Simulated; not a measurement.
Debugging a short molecular-dynamics run of CH4OSSi, SMILES CS[Si]O (unnamed code through its Python package).

Script `ch4ossi.py`:
```python
"""Molecular dynamics of one CH4OSSi molecule."""

import dft
import numpy as np

config = {
    "basis": "6-31G*",
    "xc": "pbe",
    "vdw": "d3bj",
    "n_steps": 40,
    "temperature_k": 500,
}

mol = (
    dft.Crystal.molecule()
    .atom("C", [0.7252, 0.7284, -0.763])
    .atom("S", [0.0759, -0.9258, -0.948])
    .atom("Si", [-1.7556, -0.9447, 0.1981])
    .atom("O", [-1.1304, -0.9642, 1.7842])
    .atom("H", [0.8842, 0.9996, 0.2561])
    .atom("H", [1.6049, 0.9023, -1.3427])
    .atom("H", [-0.0292, 1.4859, -1.1639])
)

setup = (
    mol.calculation()
    .basis(gaussian=config["basis"])
    .functional(config["xc"], dispersion=config["vdw"])
    .md("nvt_langevin", timestep=0.5, steps=config["n_steps"], temperature=config["temperature_k"], initial_velocities="maxwell_boltzmann", seed=96, friction=0.01)
)
frames = []
setup.session().plan().execute(on_event=lambda e: frames.append(e["data"]) if e["event"] == "md_step" else None)
print("t (fs)   E_pot (eV)      E_kin (eV)   T (K)   d(0-1) (A)")
for f in frames[::3]:
    xyz = np.array(f["positions_ang"])
    print(f"{f['time_fs']:6.2f} {f['lagrangian_ev']:14.5f} {f['e_kin_ev']:10.5f} {f['temperature_k']:8.1f} {np.linalg.norm(xyz[0] - xyz[1]):9.4f}")
print("mean temperature", round(float(np.mean([f["temperature_k"] for f in frames])), 1), "K")
symbols = [site.symbol for site in mol.cartesian_sites]
with open("last_frame.xyz", "w") as handle:
    handle.write(f"{len(symbols)}\nt = {frames[-1]['time_fs']} fs\n")
    handle.writelines("{:2s} {:10.5f} {:10.5f} {:10.5f}\n".format(s, *xyz) for s, xyz in zip(symbols, frames[-1]["positions_ang"]))
```

```console
$ python ch4ossi.py
t (fs)   E_pot (eV)      E_kin (eV)   T (K)   d(0-1) (A)
  0.00   -21831.73568    0.38778    428.6    1.7867
  1.50   -21831.72551    0.37149    410.6    1.7819
  3.00   -21831.63651    0.29089    321.5    1.7784
  4.50   -21831.62045    0.29074    321.3    1.7774
  6.00   -21831.69298    0.34442    380.6    1.7784
  7.50   -21831.75048    0.41324    456.7    1.7832
  9.00   -21831.79745    0.40789    450.8    1.7898
 10.50   -21831.91252    0.48102    531.6    1.7979
 12.00   -21832.03672    0.60608    669.8    1.8045
 13.50   -21832.06709    0.63893    706.1    1.8101
 15.00   -21832.14670    0.72545    801.8    1.8152
 16.50   -21832.18091    0.82764    914.7    1.8186
 18.00   -21832.05666    0.68868    761.1    1.8240
 19.50   -21831.91984    0.57004    630.0    1.8305
mean temperature 561.0 K
```

The script ran to its end, but the result can't be trusted. Why?

The fault: an atom is missing. The change:

```diff
--- before
+++ after
@@ -22,2 +22,3 @@
     .atom("H", [-0.0292, 1.4859, -1.1639])
+    .atom("H", [-0.283, -1.3387, 1.9232])
 )
```

The mended script runs so:

```console
$ python ch4ossi.py
t (fs)   E_pot (eV)      E_kin (eV)   T (K)   d(0-1) (A)
  0.00   -21849.28020    0.45241    437.5    1.7867
  1.50   -21849.36141    0.59749    577.8    1.7846
  3.00   -21849.17794    0.45786    442.8    1.7836
  4.50   -21849.12193    0.44693    432.2    1.7850
  6.00   -21849.24716    0.68831    665.6    1.7899
  7.50   -21849.11121    0.51495    498.0    1.7942
  9.00   -21849.00865    0.45550    440.5    1.7982
 10.50   -21849.05020    0.51738    500.3    1.8027
 12.00   -21849.01061    0.49178    475.6    1.8076
 13.50   -21848.94258    0.42150    407.6    1.8149
 15.00   -21849.10613    0.58941    570.0    1.8216
 16.50   -21849.24733    0.70275    679.6    1.8278
 18.00   -21849.22995    0.68346    660.9    1.8362
 19.50   -21849.39385    0.82078    793.7    1.8467
mean temperature 546.0 K
```

File `last_frame.xyz` afterwards:
```text
8
t = 20.0 fs
C     0.58953    0.85783   -0.63746
S     0.11520   -0.88214   -1.05094
Si   -1.69311   -0.94717    0.20894
O    -1.07945   -1.01157    1.83669
H     0.78139    0.98274    0.43034
H     1.55954    1.06112   -1.09718
H    -0.12007    1.71474   -1.00939
H    -0.07972   -1.04930    1.74678
```

Reading the output:
- Total energies depend on the basis set; only differences at equal settings carry meaning.
- The trajectory is only some femtoseconds long, so its temperature is not equilibrated; where the script doesn't relax first, it starts from a rough generated geometry.
- The printed temperature counts all 3N degrees of freedom under Langevin dynamics, so the first row lies under the target.
- Run time: 78 s on 1 thread of Arm Neoverse V2 (shared host), peak memory 0.21 GiB.

(Lines on the test bed's own set-up are left out of the output.)
